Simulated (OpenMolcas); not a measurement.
# CH3BN2 (SMILES B1N=CN1) at TPSSh/pcseg-1 (RICD fitting)

Aim: the electrostatic solvation energy at fixed shape (C-PCM, benzene) of CH3BN2 at TPSSh/pcseg-1 (RICD fitting), from 2 runs. 

Program for the calculation: OpenMolcas 26.06.

8 further runs of the same task are left out: 8 set aside as unsound or not needed.

### Step 1. Starting point

CH3BN2: 7 atoms, total charge 0, spin state singlet. SMILES: `B1N=CN1`. The coordinates come from a GFN2-xTB relaxation.

Bond lengths: B1–N2 1.455 Å, N2–C3 1.302 Å, B1–N4 1.492 Å, C3–N4 1.378 Å, B1–H5 1.158 Å, C3–H6 1.081 Å, N4–H7 1.013 Å. Angles: B1–N2–C3 77.1°, N2–B1–N4 93.1°, N2–C3–N4 105.9°, B1–N4–C3 73.7°, N2–B1–H5 132.8°, N4–B1–H5 129.6°, N2–C3–H6 128.0°, N4–C3–H6 125.8°, B1–N4–H7 131.6°, C3–N4–H7 123.3°.

### Step 2. The charge distribution at TPSSh/pcseg-1 (RICD fitting)

File test.inp:

```
* CH3BN2 Kohn-Sham DFT

&GATEWAY
  BasLib
  $CurrDir
  Coord
  7
  angstrom
  B       -0.460390       0.685860      -0.526860
  N       -1.144840       0.337180       0.708650
  C       -0.086300      -0.419810       0.740320
  N        0.864650       0.228820      -0.016640
  H       -0.825470       0.816370      -1.617780
  H        0.019030      -1.399690       1.185300
  H        1.633310      -0.248730      -0.473000
  Basis
  pcseg-1
  Group
  NoSym
  RICD
  aCD

&SEWARD

&SCF
  KSDFT
  HYB_MGGA_XC_TPSSH
  PrOrbitals
  1 2

&LOCALISATION
  Boys
```

The basis set pcseg-1 is read from a file made from the Basis Set Exchange's data (not shown).

Started as:

```sh
$ export MOLCAS_MEM=1860
$ pymolcas test.inp > test.log
```

What it wrote:

```text
--- Start Module: gateway ---

                                              &GATEWAY

                       available to each process: 1.9 GB of memory, 1 thread

 Basis Set     1 Label: B.PCSEG-1
 Basis set is read from library:.
 basistype.tbl is not found

 Basis Set     2 Label: N.PCSEG-1
 Basis set is read from library:.
 basistype.tbl is not found

 Basis Set     3 Label: C.PCSEG-1
 Basis set is read from library:.
 basistype.tbl is not found

 Basis Set     4 Label: N.PCSEG-1
 Basis set is read from library:.
 basistype.tbl is not found

 Basis Set     5 Label: H.PCSEG-1
 Basis set is read from library:.
 basistype.tbl is not found

++    Symmetry information:
      ---------------------

                    Character Table for C1

                             E
                    a        1  x, y, xy, Rz, z, xz, Ry, yz, Rx, I
--

++    Basis set information:
      ----------------------

      Basis set label: B.PCSEG-1.........

      Electronic valence basis set:
      ------------------
      Associated Effective Charge   5.000000 au
      Associated Actual Charge      5.000000 au
      Nuclear Model: Point charge

      Shell  nPrim  nBasis  Cartesian Spherical Contaminant
         s       8       3        X
         p       4       2        X
         d       1       1                 X

      Basis set label: N.PCSEG-1.........

      Electronic valence basis set:
      ------------------
      Associated Effective Charge   7.000000 au
      Associated Actual Charge      7.000000 au
      Nuclear Model: Point charge

      Shell  nPrim  nBasis  Cartesian Spherical Contaminant
         s       8       3        X
         p       4       2        X
         d       1       1                 X

      Basis set label: C.PCSEG-1.........

      Electronic valence basis set:
      ------------------
      Associated Effective Charge   6.000000 au
      Associated Actual Charge      6.000000 au
      Nuclear Model: Point charge

      Shell  nPrim  nBasis  Cartesian Spherical Contaminant
         s       8       3        X
         p       4       2        X
         d       1       1                 X

      Basis set label: N.PCSEG-1.........

      Electronic valence basis set:
      ------------------
      Associated Effective Charge   7.000000 au
      Associated Actual Charge      7.000000 au
      Nuclear Model: Point charge

      Shell  nPrim  nBasis  Cartesian Spherical Contaminant
         s       8       3        X
         p       4       2        X
         d       1       1                 X

      Basis set label: H.PCSEG-1.........

      Electronic valence basis set:
      ------------------
      Associated Effective Charge   1.000000 au
      Associated Actual Charge      1.000000 au
      Nuclear Model: Point charge

      Shell  nPrim  nBasis  Cartesian Spherical Contaminant
         s       4       2        X
         p       1       1        X
--

++    Molecular structure info:
      -------------------------

                    ************************************************
                    **** Cartesian Coordinates / bohr, angstrom ****
                    ************************************************

     Center  Label                x              y              z                     x              y              z
        1      B1              -0.870011       1.296088      -0.995621             -0.460390       0.685860      -0.526860
        2      N2              -2.163434       0.637178       1.339154             -1.144840       0.337180       0.708650
        3      C3              -0.163083      -0.793326       1.399002             -0.086300      -0.419810       0.740320
        4      N4               1.633952       0.432407      -0.031445              0.864650       0.228820      -0.016640
        5      H5              -1.559912       1.542716      -3.057161             -0.825470       0.816370      -1.617780
        6      H6               0.035961      -2.645031       2.239892              0.019030      -1.399690       1.185300
        7      H7               3.086509      -0.470032      -0.893840              1.633310      -0.248730      -0.473000

                    ***************************************
                    *    InterNuclear Distances / bohr    *
                    ***************************************

               1 B1            2 N2            3 C3            4 N4            5 H5            6 H6
    1 B1       0.000000
    2 N2       2.749233        0.000000
    3 C3       3.255705        2.459944        0.000000
    4 N4       2.818760        4.042352        2.603447        0.000000
    5 H5       2.187861        4.528999        5.221648        4.537456        0.000000
    6 H6       5.178972        4.052353        2.043410        4.145259        6.938502        0.000000
    7 H7       4.334003        5.811547        3.990175        1.915214        5.506390        4.884336

               7 H7
    7 H7       0.000000

                    *******************************************
                    *    InterNuclear Distances / angstrom    *
                    *******************************************

[... 94 lines left out ...]
      Nuclear repulsion energy =  101.57765535
[... 64 lines left out ...]
++ Convergence information
                                   [...]      iterations: Energy and convergence statistics
[... 18 lines left out ...]
       Convergence after  14 Iterations
[... 3 lines left out ...]
 *                                             SCF/KS-DFT Program, Final results                                             *
 *                                                       Final Results                                                       *
[... 98 lines left out ...]
      Dipole Moment (debye):
[... 16 lines left out ...]
                                           &LOCALISATION

                       available to each process: 1.9 GB of memory, 1 thread

 Header from vector file:

* RKS-DFT orbitals / HYB_MGGA_XC_TPSSH

 Boys localisation
 Convergence threshold:   1.0000E-06 (functional)
 Convergence threshold:   1.0000E-02 (gradient)
 Screening threshold  :   1.0000E-10 (orbital rotations)
 Frozen orbitals      :      0
 Orbitals to localise :     14

 CPU  time for localisation procedure:      0.00 seconds

++    Molecular orbitals:
      -------------------

      Title: Final localised MO's

      Molecular orbitals for symmetry species 1: a

      Basis set list:
        1 B1     1s                 16 N2     1s                 31 C3     1s                 46 N4     2px                61 H5     2pz
        2 B1     1s                 17 N2     1s                 32 C3     2px                47 N4     2px                62 H6     1s
        3 B1     1s                 18 N2     2px                33 C3     2px                48 N4     2py                63 H6     1s
        4 B1     2px                19 N2     2px                34 C3     2py                49 N4     2py                64 H6     2px
        5 B1     2px                20 N2     2py                35 C3     2py                50 N4     2pz                65 H6     2py
        6 B1     2py                21 N2     2py                36 C3     2pz                51 N4     2pz                66 H6     2pz
        7 B1     2py                22 N2     2pz                37 C3     2pz                52 N4     3d2-               67 H7     1s
        8 B1     2pz                23 N2     2pz                38 C3     3d2-               53 N4     3d1-               68 H7     1s
        9 B1     2pz                24 N2     3d2-               39 C3     3d1-               54 N4     3d0                69 H7     2px
       10 B1     3d2-               25 N2     3d1-               40 C3     3d0                55 N4     3d1+               70 H7     2py
       11 B1     3d1-               26 N2     3d0                41 C3     3d1+               56 N4     3d2+               71 H7     2pz
       12 B1     3d0                27 N2     3d1+               42 C3     3d2+               57 H5     1s
       13 B1     3d1+               28 N2     3d2+               43 N4     1s                 58 H5     1s
       14 B1     3d2+               29 C3     1s                 44 N4     1s                 59 H5     2px
       15 N2     1s                 30 C3     1s                 45 N4     1s                 60 H5     2py

  Index Energy  Occupation Coefficients ...

    1    0.0000    2.0000         43 N4     1s     (-1.007),

    2    0.0000    2.0000         15 N2     1s     ( 1.008),
[... 64 lines of this table left out ...]
   29    0.5048    0.0000          3 B1     1s     (-2.693),    31 C3     1s     ( 1.774),    35 C3     2py    ( 1.794),    37 C3     2pz    (-1.778),
                                  63 H6     1s     ( 1.717),

   30    0.5456    0.0000          3 B1     1s     (-0.460),     9 B1     2pz    ( 0.567),    31 C3     1s     (-0.700),    32 C3     2px    ( 0.671),
                                  33 C3     2px    (-0.884),    35 C3     2py    (-0.721),    37 C3     2pz    ( 0.465),    45 N4     1s     ( 0.910),
                                  58 H5     1s     ( 0.455),    67 H7     1s     (-0.515),    68 H7     1s     ( 0.785),
[... 15 lines of this table left out ...]
   37    0.8085    0.0000          9 B1     2pz    ( 0.840),    21 N2     2py    (-0.909),    31 C3     1s     (-1.502),    47 N4     2px    (-1.355),
                                  58 H5     1s     ( 1.101),

   38    0.8487    0.0000          3 B1     1s     (-1.299),    31 C3     1s     ( 2.088),    33 C3     2px    ( 1.363),    49 N4     2py    ( 1.207),
                                  51 N4     2pz    (-1.574),

   39    0.9194    0.0000         31 C3     1s     ( 4.134),

   40    1.0190    0.0000          9 B1     2pz    ( 1.122),    35 C3     2py    ( 2.084),    47 N4     2px    ( 1.480),    49 N4     2py    (-1.401),
[... 12 lines of this table left out ...]
                                  45 N4     1s     (-0.856),    57 H5     1s     ( 0.446),    58 H5     1s     (-0.680),    62 H6     1s     ( 0.511),
                                  67 H7     1s     ( 0.459),

   47    1.5499    0.0000         17 N2     1s     (-1.666),    31 C3     1s     ( 2.422),    35 C3     2py    ( 1.539),

   48    1.6537    0.0000          9 B1     2pz    (-0.218),    10 B1     3d2-   (-0.414),    12 B1     3d0    (-0.301),    13 B1     3d1+   ( 0.253),
                                  14 B1     3d2+   ( 0.225),    22 N2     2pz    (-0.241),    47 N4     2px    (-0.433),    49 N4     2py    ( 0.247),
                                  59 H5     2px    (-0.418),    67 H7     1s     ( 0.232),

   49    1.7217    0.0000         17 N2     1s     (-1.011),    31 C3     1s     ( 1.558),    35 C3     2py    ( 1.191),    37 C3     2pz    (-0.941),
                                  45 N4     1s     (-0.901),

   50    1.8263    0.0000         17 N2     1s     (-0.344),    33 C3     2px    (-0.680),    37 C3     2pz    ( 0.390),    38 C3     3d2-   (-0.351),
                                  41 C3     3d1+   ( 0.377),    45 N4     1s     ( 0.439),    47 N4     2px    ( 0.408),    64 H6     2px    ( 0.561),

[... 17 lines of this table left out ...]
                                  44 N4     1s     (-0.280),    45 N4     1s     ( 0.293),    52 N4     3d2-   (-0.240),    58 H5     1s     ( 0.271),
                                  59 H5     2px    ( 0.462),

   58    2.3572    0.0000          2 B1     1s     ( 0.536),     3 B1     1s     ( 0.553),    17 N2     1s     (-1.051),    45 N4     1s     (-0.632),

   59    2.3996    0.0000          4 B1     2px    ( 0.320),    26 N2     3d0    ( 0.441),    40 C3     3d0    (-0.351),    44 N4     1s     ( 0.332),
                                  45 N4     1s     (-0.621),    52 N4     3d2-   ( 0.374),    53 N4     3d1-   ( 0.313),    59 H5     2px    (-0.320),
                                  61 H5     2pz    ( 0.322),

   60    2.4279    0.0000          3 B1     1s     (-0.418),    17 N2     1s     (-0.545),    31 C3     1s     ( 0.673),    49 N4     2py    ( 0.358),
                                  51 N4     2pz    (-0.413),    55 N4     3d1+   ( 0.352),    56 N4     3d2+   ( 0.374),    59 H5     2px    ( 0.399),
                                  70 H7     2py    (-0.516),

   61    2.4830    0.0000          2 B1     1s     (-0.481),    11 B1     3d1-   ( 0.575),    17 N2     1s     ( 0.616),    39 C3     3d1-   (-0.329),
                                  40 C3     3d0    ( 0.497),    60 H5     2py    ( 0.434),    66 H6     2pz    (-0.473),

[... 6 lines of this table left out ...]
   65    2.7116    0.0000          8 B1     2pz    ( 0.593),    17 N2     1s     (-1.051),    19 N2     2px    (-0.538),    27 N2     3d1+   ( 0.654),
                                  45 N4     1s     (-0.582),

   66    2.8505    0.0000          4 B1     2px    ( 0.535),    13 B1     3d1+   ( 0.479),    45 N4     1s     (-0.836),    47 N4     2px    ( 0.856),
                                  56 N4     3d2+   (-0.749),    69 H7     2px    ( 0.433),

[... 15 lines of this table left out ...]
   71    3.6121    0.0000         31 C3     1s     (-1.049),    45 N4     1s     ( 1.523),    67 H7     1s     (-1.232),

--

--- Stop Module: localisation /rc=_RC_ALL_IS_WELL_ ---

.##################.
.# Happy landing! #.
.##################.

    Timing: Wall=5.46 User=4.85 System=0.55
```

It took 5.7 s on 1 thread of Intel Xeon 6975P-C (Granite Rapids), shared host; peak memory 0.24 GiB.

Atomic charges (e):

```csv
atom,Mulliken
B1,+0.306
N2,-0.408
C3,+0.280
N4,-0.428
H5,-0.019
H6,+0.105
H7,+0.164
```

(Part 1 of 2 ends here.)
